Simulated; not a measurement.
# CaTiN2: a trial structure relaxed, part 2 of 3

Where does CaTiN2 go from the start given, MAX phase (211) type (P6_3/mmc, No. 194)?

DFT PBE, scalar-relativistic, plane waves, PAW.

## Step 3: Rough relaxation on the coarse mesh (candidate A)

The input, input.yaml:

```yaml
crystal:
  lattice:
    - [2.9936794678, 0.0, 0.0]
    - [-1.4968397339, 2.5926024699, 0.0]
    - [0.0, 0.0, 13.3982857299]
  atoms:
    - { symbol: Ca, position: [0.0, 0.0, 0.5] }
    - { symbol: Ca, position: [0.0, 0.0, 0.0] }
    - { symbol: Ti, position: [0.3333333333, 0.6666666667, 0.75] }
    - { symbol: Ti, position: [0.6666666667, 0.3333333333, 0.25] }
    - { symbol: "N", position: [0.3333333333, 0.6666666667, 0.414] }
    - { symbol: "N", position: [0.6666666667, 0.3333333333, 0.914] }
    - { symbol: "N", position: [0.6666666667, 0.3333333333, 0.586] }
    - { symbol: "N", position: [0.3333333333, 0.6666666667, 0.086] }
basis:
  ecutwfc: 420
kpoints:
  mp_grid: { grid: [6, 6, 2] }
hamiltonian:
  xc: pbe
scf:
  occupations: { method: gaussian, width: 0.1 }
  lower_state_search: "off"
output:
  forces: true
  stress: true
  eigenvalues: true
relax:
  adjacent_minimum: "off"
  f_tol: 0.04
  max_steps: 70
  cell: { stress_tol: 0.4 }
```

On the command line:

```bash
> dft run input.yaml --threads 1 --pin off --max-ram 2560MiB --backend cpu --events-out ev --progress --plain --runs-dir out
```

What it wrote:

```text
Warning: RAYON_NUM_THREADS=1 ignored (pool sized by the plan → 1); use --threads N
Engine: dft, x86_64-unknown-linux-gnu
Pseudopotentials: kind: paw
Pseudopotential: Ca, paw, valence charge 10, recommended cutoff 420 eV (normal), Ca.paw
Pseudopotential: Ti, paw, valence charge 12, recommended cutoff 420 eV (normal), Ti.paw
Pseudopotential: N, paw, valence charge 5, recommended cutoff 420 eV (normal), N.paw
Functional definition: PBE
  parameter kappa = 0.804
  parameter beta = 0.06672455060314922
  exchange = pbe_x(kappa = kappa, mu = beta*pi^2/3)
  correlation = pbe_c(beta = beta)
Crystal: 8 atoms, lattice volume = 103.990 Å³
Basis set: ecut = 420 eV, 1965 PW (Γ), exchange–correlation on 48×48×180 points (8 copies of the dense FFT grid, shifted against one another)
Bands: 40, of which v1, the nominal top of the filled ones, is band 32 counted from 1 (31 counted from 0)
Symmetry: 24 space group operations
Space group: P63/mmc (ITA 194), of the structure as read, at distance tolerance 4.7e-5 Å
k-points: 14 of 72
Non-local potential: Ca, projectors of the file, l = 0: 3, l = 1: 2, l = 2: 2
Non-local potential: Ti, projectors of the file, l = 0: 3, l = 1: 2, l = 2: 3, l = 3: 1
Non-local potential: N, projectors of the file, l = 0: 2, l = 1: 2, l = 2: 1
PAW form: soft (Blöchl's): semilocal exchange-correlation on the pseudo side does not see the compensation charge
PAW one-centre angular grid: Ca, 110 points (default); XC on 64 Gauss nodes
PAW one-centre angular grid: Ti, 590 points (default); XC on 64 Gauss nodes
PAW one-centre angular grid: N, 110 points (default); XC on 64 Gauss nodes
Initial density: superposition of atomic densities (neutral atoms: chi_scale 0, normalization atom), corrected by the library's trained network
Initial wavefunctions: pseudopotential atomic-orbital guess
Functional: x = pbe(κ = 0.804, μ = 0.2195149727645171), c = pbe(β = 0.06672455060314922)
SCF iter   1: F=—  HF=-10160.130205 eV  |F-HF|=—  |Δ(HF+E_count)|=         —  Δρ=2.63e-2  dr2=2.54e0  ethr=1.77e-3  ⟨swp⟩=5.4  Hψ=2231  notcnv=0
preconditioner: auto → Kerker (q_TF=auto, 2.516 Å⁻¹)  [metal: Δε(μ)=0.059 eV  Ē_g=9.146 eV  σ=0.100 eV  W_gap=0.32  n_scr=28 (ndim 8)  ℏωp=24.2 eV  f_vac=0.000  D(μ)=7.92/eV (n_scr^D=80)]
SCF iter   2: F=—  HF=-10160.044045 eV  |F-HF|=—  |Δ(HF+E_count)|=   8.62e-2  Δρ=1.05e-2  dr2=4.72e-1  ethr=1.77e-3  ⟨swp⟩=1.0  Hψ=672  notcnv=0
SCF iter   3: F=—  HF=-10160.023279 eV  |F-HF|=—  |Δ(HF+E_count)|=   2.08e-2  Δρ=1.21e-3  dr2=3.24e-3  ethr=7.37e-4  ⟨swp⟩=1.1  Hψ=533  notcnv=0
SCF iter   4: F=—  HF=-10160.023015 eV  |F-HF|=—  |Δ(HF+E_count)|=   2.64e-4  Δρ=3.60e-4  dr2=1.73e-4  ethr=5.06e-6  ⟨swp⟩=2.4  Hψ=762  notcnv=0
SCF iter   5: F=—  HF=-10160.023023 eV  |F-HF|=—  |Δ(HF+E_count)|=   7.50e-6  Δρ=1.06e-4  dr2=1.36e-5  ethr=2.70e-7  ⟨swp⟩=2.0  Hψ=680  notcnv=0
SCF iter   6: F=—  HF=-10160.022951 eV  |F-HF|=—  |Δ(HF+E_count)|=   7.23e-5  Δρ=3.34e-5  dr2=1.04e-6  ethr=2.13e-8  ⟨swp⟩=2.0  Hψ=922  notcnv=0
SCF iter   7: F=—  HF=-10160.022950 eV  |F-HF|=—  |Δ(HF+E_count)|=   5.88e-8  Δρ=9.61e-6  dr2=1.30e-7  ethr=1.56e-10  ⟨swp⟩=8.0  Hψ=2369  notcnv=0
SCF iter   8: F=-10160.022950 eV  HF=-10160.022950 eV  |F-HF|=3.19e-9  |Δ(HF+E_count)|=  9.37e-10  Δρ=2.48e-6  dr2=9.21e-9  ethr=1.56e-10  ⟨swp⟩=3.3  Hψ=1561  notcnv=0
SCF 1 converged in 8 iterations: F = -10160.022950 eV  dr2 = 9.21e-9
relax step   1: F+E_penalty+E_count = -10160.02295049 eV  Δ(F+E_penalty+E_count) = +0.000e0 eV  max|allowed force component| = 7.268e0 eV/Å  Δτ_max = 0.0000 Å  P = +17.125 GPa  Ω = 103.990 Å³  (8 SCF iters, dr2 threshold 1.00e-7 eV, accepted)
Crystal: 8 atoms, lattice volume = 103.289 Å³
Basis set: ecut = 420 eV, 2023 PW (Γ), exchange–correlation on 48×48×180 points (8 copies of the dense FFT grid, shifted against one another)
Initial density: handed on by an earlier stage of this run
Initial wavefunctions: those handed on with the density
SCF iter   1: F=—  HF=-10167.855331 eV  |F-HF|=—  |Δ(HF+E_count)|=         —  Δρ=9.80e-2  dr2=2.45e1  ethr=3.10e-3  ⟨swp⟩=8.5  Hψ=2352  notcnv=0
preconditioner: auto → Kerker (q_TF=auto, 2.519 Å⁻¹)  [metal: Δε(μ)=0.027 eV  Ē_g=10.241 eV  σ=0.100 eV  W_gap=0.15  n_scr=28 (ndim 8)  ℏωp=24.2 eV  f_vac=0.000  D(μ)=3.03/eV (n_scr^D=8)]
SCF iter   2: F=—  HF=-10166.669470 eV  |F-HF|=—  |Δ(HF+E_count)|=    1.19e0  Δρ=2.81e-2  dr2=2.33e0  ethr=3.10e-3  ⟨swp⟩=2.3  Hψ=756  notcnv=1  defer=34
SCF iter   3: F=—  HF=-10166.554334 eV  |F-HF|=—  |Δ(HF+E_count)|=   1.15e-1  Δρ=6.84e-3  dr2=3.84e-2  ethr=3.10e-3  ⟨swp⟩=2.1  Hψ=590  notcnv=0  defer=33
SCF iter   4: F=—  HF=-10166.553841 eV  |F-HF|=—  |Δ(HF+E_count)|=   4.93e-4  Δρ=2.00e-3  dr2=5.85e-3  ethr=6.01e-5  ⟨swp⟩=2.9  Hψ=906  notcnv=0  defer=36
SCF iter   5: F=—  HF=-10166.552723 eV  |F-HF|=—  |Δ(HF+E_count)|=   1.12e-3  Δρ=6.26e-4  dr2=6.59e-4  ethr=9.14e-6  ⟨swp⟩=2.2  Hψ=737  notcnv=0  defer=36
SCF iter   6: F=—  HF=-10166.552724 eV  |F-HF|=—  |Δ(HF+E_count)|=   1.16e-7  Δρ=2.44e-4  dr2=1.27e-4  ethr=1.03e-6  ⟨swp⟩=2.0  Hψ=693  notcnv=0  defer=36
SCF iter   7: F=—  HF=-10166.552722 eV  |F-HF|=—  |Δ(HF+E_count)|=   1.99e-6  Δρ=6.40e-5  dr2=7.62e-6  ethr=1.99e-7  ⟨swp⟩=1.1  Hψ=527  notcnv=0  defer=36
SCF iter   8: F=-10166.552722 eV  HF=-10166.552722 eV  |F-HF|=9.33e-8  |Δ(HF+E_count)|=   2.03e-7  Δρ=1.08e-5  dr2=1.41e-7  ethr=1.25e-9  ⟨swp⟩=9.4  Hψ=2525  notcnv=0
the search or the solves at the SCF's close seem to have found levels that the self-consistency loop had missed (the run counts 3). By its estimate they hold under 1e-12 electrons; where the run keeps them, the occupations were computed again with them
SCF 2 converged in 8 iterations: F = -10166.552722 eV  dr2 = 1.41e-7
relax step   2: F+E_penalty+E_count = -10166.55272168 eV  Δ(F+E_penalty+E_count) = -6.530e0 eV  max|allowed force component| = 6.534e0 eV/Å  Δτ_max = 0.1825 Å  P = +2.294 GPa  Ω = 103.289 Å³  energy of the carried Pulay correction = +1.519e-3 eV  (8 SCF iters, dr2 threshold 8.00e-7 eV, accepted)
Crystal: 8 atoms, lattice volume = 99.710 Å³
Basis set: ecut = 420 eV, 1925 PW (Γ), exchange–correlation on 48×48×180 points (8 copies of the dense FFT grid, shifted against one another)
SCF iter   1: F=—  HF=-10173.503617 eV  |F-HF|=—  |Δ(HF+E_count)|=         —  Δρ=7.78e-2  dr2=1.15e1  ethr=3.10e-3  ⟨swp⟩=8.4  Hψ=2164  notcnv=0
preconditioner: auto → Resta (q_TF=auto, 2.534 Å⁻¹)  ε∞=6.1  [insulator: Δε(μ)=0.223 eV  Ē_g=10.890 eV  σ=0.100 eV  W_gap=0.88  n_scr=26 (ndim 8)  ℏωp=24.7 eV  f_vac=0.000  D(μ)=0.22/eV (n_scr^D=2)  ε∞_Penn≈6.1]
SCF iter   2: F=—  HF=-10172.556106 eV  |F-HF|=—  |Δ(HF+E_count)|=   9.48e-1  Δρ=2.10e-2  dr2=7.12e-1  ethr=3.10e-3  ⟨swp⟩=2.9  Hψ=921  notcnv=0  defer=34
preconditioner: auto → Kerker (q_TF=auto, 2.534 Å⁻¹)  [metal: Δε(μ)=0.075 eV  Ē_g=10.445 eV  σ=0.100 eV  W_gap=0.38  n_scr=26 (ndim 8)  ℏωp=24.7 eV  f_vac=0.000  D(μ)=2.37/eV (n_scr^D=6)]
SCF iter   3: F=—  HF=-10172.517079 eV  |F-HF|=—  |Δ(HF+E_count)|=   3.90e-2  Δρ=7.06e-3  dr2=5.93e-2  ethr=1.11e-3  ⟨swp⟩=2.1  Hψ=714  notcnv=0  defer=34
SCF iter   4: F=—  HF=-10172.516356 eV  |F-HF|=—  |Δ(HF+E_count)|=   7.23e-4  Δρ=3.01e-3  dr2=1.28e-2  ethr=9.27e-5  ⟨swp⟩=2.1  Hψ=718  notcnv=0  defer=32
SCF iter   5: F=—  HF=-10172.515338 eV  |F-HF|=—  |Δ(HF+E_count)|=   1.02e-3  Δρ=1.34e-3  dr2=3.15e-3  ethr=1.99e-5  ⟨swp⟩=1.2  Hψ=532  notcnv=0  defer=32
SCF iter   6: F=—  HF=-10172.515114 eV  |F-HF|=—  |Δ(HF+E_count)|=   2.24e-4  Δρ=1.90e-4  dr2=7.82e-5  ethr=4.93e-6  ⟨swp⟩=2.0  Hψ=608  notcnv=0  defer=32
SCF iter   7: F=—  HF=-10172.515134 eV  |F-HF|=—  |Δ(HF+E_count)|=   1.97e-5  Δρ=1.06e-4  dr2=2.36e-5  ethr=1.22e-7  ⟨swp⟩=1.3  Hψ=572  notcnv=0  defer=32
SCF iter   8: F=-10172.515133 eV  HF=-10172.515133 eV  |F-HF|=6.39e-8  |Δ(HF+E_count)|=   5.01e-7  Δρ=9.85e-6  dr2=1.27e-7  ethr=1.25e-9  ⟨swp⟩=8.9  Hψ=2607  notcnv=0
the search or the solves at the SCF's close seem to have found levels that the self-consistency loop had missed (the run counts 1). By its estimate they hold under 1e-12 electrons; where the run keeps them, the occupations were computed again with them
SCF 3 converged in 8 iterations: F = -10172.515133 eV  dr2 = 1.27e-7
relax step   3: F+E_penalty+E_count = -10172.51513303 eV  Δ(F+E_penalty+E_count) = -5.962e0 eV  max|allowed force component| = 5.968e0 eV/Å  Δτ_max = 0.1929 Å  P = -4.622 GPa  Ω = 99.710 Å³  energy of the carried Pulay correction = +9.446e-3 eV  (8 SCF iters, dr2 threshold 8.00e-7 eV, accepted)
[... from here on, the SCF cycles and remarks between the steps are left out ...]
relax step   4: F+E_penalty+E_count = -10176.77934801 eV  Δ(F+E_penalty+E_count) = -4.264e0 eV  max|allowed force component| = 3.816e0 eV/Å  Δτ_max = 0.1792 Å  P = -3.297 GPa  Ω = 95.343 Å³  energy of the carried Pulay correction = +1.950e-2 eV  (7 SCF iters, dr2 threshold 8.00e-7 eV, accepted)
relax step   5: F+E_penalty+E_count = -10178.18031219 eV  Δ(F+E_penalty+E_count) = -1.401e0 eV  max|allowed force component| = 4.600e-2 eV/Å  Δτ_max = 0.1954 Å  P = +7.198 GPa  Ω = 90.320 Å³  energy of the carried Pulay correction = +3.164e-2 eV  (6 SCF iters, dr2 threshold 8.00e-7 eV, accepted)
relax step   6: F+E_penalty+E_count = -10178.23346554 eV  Δ(F+E_penalty+E_count) = -5.315e-2 eV  max|allowed force component| = 2.578e-1 eV/Å  Δτ_max = 0.0100 Å  P = +2.911 GPa  Ω = 92.184 Å³  energy of the carried Pulay correction = +2.706e-2 eV  (6 SCF iters, dr2 threshold 8.00e-7 eV, accepted)
relax step   7: F+E_penalty+E_count = -10178.24962911 eV  Δ(F+E_penalty+E_count) = -1.616e-2 eV  max|allowed force component| = 6.955e-2 eV/Å  Δτ_max = 0.0198 Å  P = -0.503 GPa  Ω = 94.104 Å³  energy of the carried Pulay correction = +2.244e-2 eV  (6 SCF iters, dr2 threshold 8.00e-7 eV, accepted)
relax step   8: F+E_penalty+E_count = -10178.25263603 eV  Δ(F+E_penalty+E_count) = -3.007e-3 eV  max|allowed force component| = 1.265e-2 eV/Å  Δτ_max = 0.0011 Å  P = +0.083 GPa  Ω = 93.744 Å³  energy of the carried Pulay correction = +2.330e-2 eV  (6 SCF iters, dr2 threshold 8.00e-7 eV, accepted)
relax step   9: F+E_penalty+E_count = -10178.25458965 eV  Δ(F+E_penalty+E_count) = -1.954e-3 eV  max|allowed force component| = 1.276e-2 eV/Å  Δτ_max = 0.0000 Å  P = +0.086 GPa  Ω = 93.744 Å³  stress off target by 4.88e-1 GPa  SCF on the basis re-selected at this cell (its energy is not comparable with the rows above)  (6 SCF iters)
relax step  10: F+E_penalty+E_count = -10178.25499025 eV  Δ(F+E_penalty+E_count) = -4.006e-4 eV  max|allowed force component| = 2.204e-3 eV/Å  Δτ_max = 0.0018 Å  P = +0.008 GPa  Ω = 93.788 Å³  energy of the carried Pulay correction = -9.987e-5 eV  (6 SCF iters, dr2 threshold 5.96e-7 eV, accepted)
iter 1 solved again at ethr=5.10e-7 eV; its pass at ethr=3.10e-3 eV (dr2=3.26e-4 eV) is discarded
SCF iter   1: F=—  HF=-10178.255245 eV  |F-HF|=—  |Δ(HF+E_count)|=         —  Δρ=3.93e-5  dr2=4.39e-8  ethr=5.10e-7  ⟨swp⟩=2.9  Hψ=3473  notcnv=0
eigensolver tolerance schedule: the retry pair's looser diagonalisation over-reported the residual by 7435.47 of it (diagonalisation noise at an unbounded share of the residual, at the tolerance the schedule requests for it); recorded, not acted on — ethr = c·dr2/N_el stays at c = 1.0e-1
preconditioner: auto → Resta (q_TF=auto, 2.560 Å⁻¹)  ε∞=5.6  [insulator: Δε(μ)=0.197 eV  Ē_g=11.812 eV  σ=0.100 eV  W_gap=0.55  n_scr=26 (ndim 8)  ℏωp=25.4 eV  f_vac=0.000  D(μ)=0.95/eV (n_scr^D=4)  ε∞_Penn≈5.6]
SCF iter   2: F=—  HF=-10178.255170 eV  |F-HF|=—  |Δ(HF+E_count)|=   7.49e-5  Δρ=1.99e-5  dr2=1.10e-8  ethr=6.86e-11  ⟨swp⟩=2.7  Hψ=1086  notcnv=0
iter 3 did not close the SCF: its close was put off for the readings that it lacked (scf_convergence_deferred on its scf_iter line)
SCF iter   3: F=-10178.255172 eV  HF=-10178.255172 eV  |F-HF|=1.14e-8  |Δ(HF+E_count)|=   2.22e-6  Δρ=1.72e-6  dr2=6.10e-10  ethr=1.72e-11  ⟨swp⟩=2.0  Hψ=784  notcnv=0
iter 4 did not close the SCF: its close was put off for the readings that it lacked (scf_convergence_deferred on its scf_iter line)
SCF iter   4: F=-10178.255172 eV  HF=-10178.255172 eV  |F-HF|=1.09e-11  |Δ(HF+E_count)|=   1.18e-8  Δρ=2.46e-7  dr2=2.73e-11  ethr=1.00e-12  ⟨swp⟩=2.0  Hψ=743  notcnv=0
iter 5 did not close the SCF: its close was put off for the readings that it lacked (scf_convergence_deferred on its scf_iter line)
SCF iter   5: F=-10178.255172 eV  HF=-10178.255172 eV  |F-HF|=7.28e-12  |Δ(HF+E_count)|=  1.64e-11  Δρ=6.37e-8  dr2=1.88e-12  ethr=1.00e-12  ⟨swp⟩=1.0  Hψ=560  notcnv=0
iter 6 did not close the SCF: its close was put off for the readings that it lacked (scf_convergence_deferred on its scf_iter line)
SCF iter   6: F=-10178.255172 eV  HF=-10178.255172 eV  |F-HF|=1.82e-12  |Δ(HF+E_count)|=  5.46e-12  Δρ=1.00e-8  dr2=1.08e-13  ethr=1.00e-12  ⟨swp⟩=1.0  Hψ=560  notcnv=0
SCF iter   7: F=-10178.255172 eV  HF=-10178.255172 eV  |F-HF|=0.00e0  |Δ(HF+E_count)|=  3.64e-12  Δρ=3.17e-9  dr2=5.32e-15  ethr=1.00e-12  ⟨swp⟩=1.1  Hψ=1204  notcnv=0
SCF 11 converged in 7 iterations: F = -10178.255172 eV  dr2 = 5.32e-15
relax step  11: F+E_penalty+E_count = -10178.25517210 eV  Δ(F+E_penalty+E_count) = -1.818e-4 eV  max|allowed force component| = 2.233e-3 eV/Å  Δτ_max = 0.0000 Å  P = +0.009 GPa  Ω = 93.788 Å³  stress off target by 8.84e-3 GPa  SCF on the basis re-selected at this cell (its energy is not comparable with the rows above)  (7 SCF iters)
basis re-selected at this cell: Δ(F+E_penalty+E_count) = -1.818e-4 eV, ΔP = +0.001 GPa vs the last step (what re-selecting the basis moved, of the pressure what is left beyond the Pulay correction that the steps carried, after the strain that the cell walked since its last selection, with what the two solves' SCF thresholds leave and, on support functions, any second-order correction that the steps lacked; it is no measure of the basis error at this ecutwfc). This SCF's stress stands 8.84e-3 GPa from its target on what of the cell is left free (relax.cell.stress_tol is 4.00e-1 GPa) and its largest allowed force component is 2.23e-3 eV/Å (relax.f_tol is 4.00e-2 eV/Å): within both
SCF converged after 7 iterations
Free energy (F): -10178.255172 eV
Harris-Foulkes:  -10178.255172 eV  (|F-HF|=0.00e0)
Internal energy: -10178.250433 eV  (E = F + TS)
E sigma→0 (E₀):  -10178.252802 eV
Entropy (-TS):   -0.004739 eV (-0.592 meV/atom)
Fermi energy:    12.035406 eV
--- Per-component energies (eV) ---
  E_band       = -419.312084
  E_kinetic    = 1627.854517
  E_local      = -3372.952239  (includes V_loc(G=0)·N_el)
  E_nonlocal   = 319.544951
  E_hartree    = 1223.490271
  E_xc         = -716.318607
  E_vxc        = -900.690504  (∫ρ·V_xc dr)
  E_paw        = -4316.175172  (= ΣΔE_a)
  E_vpaw       = -540.049909  (= ΣTr[D̂ρ^β])
  E_aug_tail   = 0.000554  (compensation charges beyond the density's cutoff)
  E_ewald      = -4943.694709
  E_smearing   = -0.004739  (= −TS)
  E_closure    = -0.000000  (closes the sum)
  Σ components = -10178.255172   (vs F -10178.255172, Δ=0.00e0)
--- Forces (eV/Å), atoms counted from 1 ---
  atom   1  Ca     0.00000000     0.00000000     0.00000000
  atom   2  Ca    -0.00000000     0.00000000     0.00000000
  atom   3  Ti    -0.00000000     0.00000000    -0.00000000
  atom   4  Ti     0.00000000    -0.00000000     0.00000000
  atom   5  N      0.00000000    -0.00000000    -0.00223323
  atom   6  N     -0.00000000     0.00000000    -0.00223323
  atom   7  N     -0.00000000     0.00000000     0.00223323
  atom   8  N      0.00000000    -0.00000000     0.00223323
  max |Σ_I F_I| component: 8.33e-17 eV/Å
--- Stress (GPa, compression-positive) ---
        0.008836       0.000000      -0.000000
        0.000000       0.008836      -0.000000
       -0.000000      -0.000000       0.008074
  P = ⅓ Tr σ = 0.0086 GPa (0.086 kbar)
--- Band table (eV; the first three rows and the last of 14) ---
  k-point 0: bands = ["-45.0848", "-45.0848", "-26.9221", "-26.9211", "-21.2859", "-21.2825", "-21.1854", "-21.1854", "-21.1854", "-21.1854", "-8.2776", "-8.2240", "-7.5575", "-7.5575", "-7.5574", "-7.5574", "-2.4017", "-1.7420", "-0.8536", "-0.0335", "6.9275", "8.1102", "9.6015", "9.6015", "9.8170", "9.8170", "10.2185", "10.6676", "10.6676", "10.9936", "10.9936", "12.4289", "13.5620", "14.2603", "14.8508", "14.8508", "14.8908", "14.8908", "15.3587", "15.3587"]
  k-point 1: bands = ["-45.0848", "-45.0848", "-26.9216", "-26.9216", "-21.2842", "-21.2842", "-21.1854", "-21.1854", "-21.1854", "-21.1854", "-8.2510", "-8.2510", "-7.5575", "-7.5575", "-7.5575", "-7.5575", "-2.1445", "-2.1445", "-0.3745", "-0.3745", "7.4131", "7.4131", "9.6957", "9.6957", "9.6957", "9.6957", "10.8424", "10.8424", "10.8424", "10.8424", "11.2670", "11.2670", "14.0727", "14.0727", "14.9100", "14.9100", "14.9100", "14.9100", "15.4300", "15.4300"]
  k-point 2: bands = ["-45.0746", "-45.0746", "-26.8779", "-26.8772", "-21.2688", "-21.2686", "-21.2686", "-21.2660", "-21.2035", "-21.2035", "-8.1721", "-8.1352", "-7.8715", "-7.8664", "-7.6164", "-7.6163", "-2.0351", "-1.5901", "-0.6621", "-0.1250", "7.3607", "8.2128", "8.9903", "9.0751", "9.8188", "9.8363", "10.0524", "10.2451", "10.3388", "10.5530", "10.9253", "11.9497", "13.1560", "13.4804", "14.9005", "14.9656", "15.0762", "15.2800", "15.2848", "15.4124"]
  k-point 13: bands = ["-45.0389", "-45.0389", "-26.7198", "-26.7198", "-21.4357", "-21.4357", "-21.3848", "-21.3848", "-21.2079", "-21.2079", "-8.3493", "-8.3493", "-8.3465", "-8.3465", "-7.7947", "-7.7947", "-0.9027", "-0.9027", "-0.2319", "-0.2319", "8.0092", "8.0092", "8.4466", "8.4466", "8.6614", "8.6614", "8.9515", "8.9515", "9.7507", "9.7507", "10.9272", "10.9272", "13.1111", "13.1111", "14.0904", "14.0904", "15.7188", "15.7188", "16.0699", "16.0699"]
--- Relaxed structure (9 steps of the walk, 9 accepted, 2 SCFs on fresh bases) ---
  F+E_penalty+E_count = -10178.25517210 eV   max|allowed force component| = 2.233e-3 eV/Å   (the final SCF, on the basis selected at the relaxed cell)
  cell:  # Å, volume = 93.7880 Å³
    - [3.099779415582347, 1.144332957804359e-33, -3.269522736583883e-34]
    - [-1.5498897077911735, 2.6844877200223936, -5.9172534589733824e-18]
    - [-1.4632829030748001e-33, -3.057971806320986e-17, 11.270807134250305]
  atoms:
    - { symbol: Ca, position: [-3.851859888774472e-34, -7.703719777548943e-34, 0.5] }
    - { symbol: Ca, position: [4.786930211723745e-34, 9.73063799303077e-35, 7.768412366839802e-19] }
    - { symbol: Ti, position: [0.3333333333333334, 0.6666666666666669, 0.7500000000000002] }
    - { symbol: Ti, position: [0.6666666666666669, 0.3333333333333334, 0.25] }
    - { symbol: N, position: [0.3333333333333334, 0.6666666666666669, 0.35750482717521664] }
    - { symbol: N, position: [0.6666666666666669, 0.3333333333333334, 0.8575048271752167] }
    - { symbol: N, position: [0.6666666666666669, 0.3333333333333334, 0.6424951728247835] }
    - { symbol: N, position: [0.3333333333333334, 0.6666666666666669, 0.14249517282478338] }
```

Run time: 26 s. Hardware: 1 thread of Oxide Virtual Turin-like (Zen 5), shared host; peak memory 0.44 GiB.

Relaxation path:

| step | E - E(step 1) (eV/cell) | largest force component (eV/Å) | pressure (GPa) | volume (Å³) |
| --- | --- | --- | --- | --- |
| 1 | 0.0000 | 7.2678 | 17.12 | 103.99 |
| 2 | -6.5298 | 6.5344 | 2.29 | 103.29 |
| 3 | -12.4922 | 5.9684 | -4.62 | 99.71 |
| 4 | -16.7564 | 3.8157 | -3.30 | 95.34 |
| 5 | -18.1574 | 0.0460 | 7.20 | 90.32 |
| 6 | -18.2105 | 0.2578 | 2.91 | 92.18 |
| 7 | -18.2267 | 0.0695 | -0.50 | 94.10 |
| 8 | -18.2297 | 0.0126 | 0.08 | 93.74 |
| 9 | -18.2316 | 0.0128 | 0.09 | 93.74 |
| 10 | -18.2320 | 0.0022 | 0.01 | 93.79 |
| 11 | -18.2322 | 0.0022 | 0.01 | 93.79 |

Step 1 is the start. Steps 9, 11 each repeat the geometry before them on a plane-wave basis chosen anew, so the energy can jump there without any move.

|  | before | after | change |
| --- | --- | --- | --- |
| a (Å) | 2.994 | 3.100 | +3.5 % |
| b (Å) | 2.994 | 3.100 | +3.5 % |
| c (Å) | 13.398 | 11.271 | -15.9 % |
| volume (Å³/atom) | 13.00 | 11.72 | -9.8 % |
| shortest distance (Å) | 2.077 | 2.161 | +4.0 % |
| space group (0.01 Å) | P6_3/mmc | P6_3/mmc | same |

Forces and stress were held to the start's 24 operations: a distortion of lower symmetry was not tested.

[end of part 2 of 3]
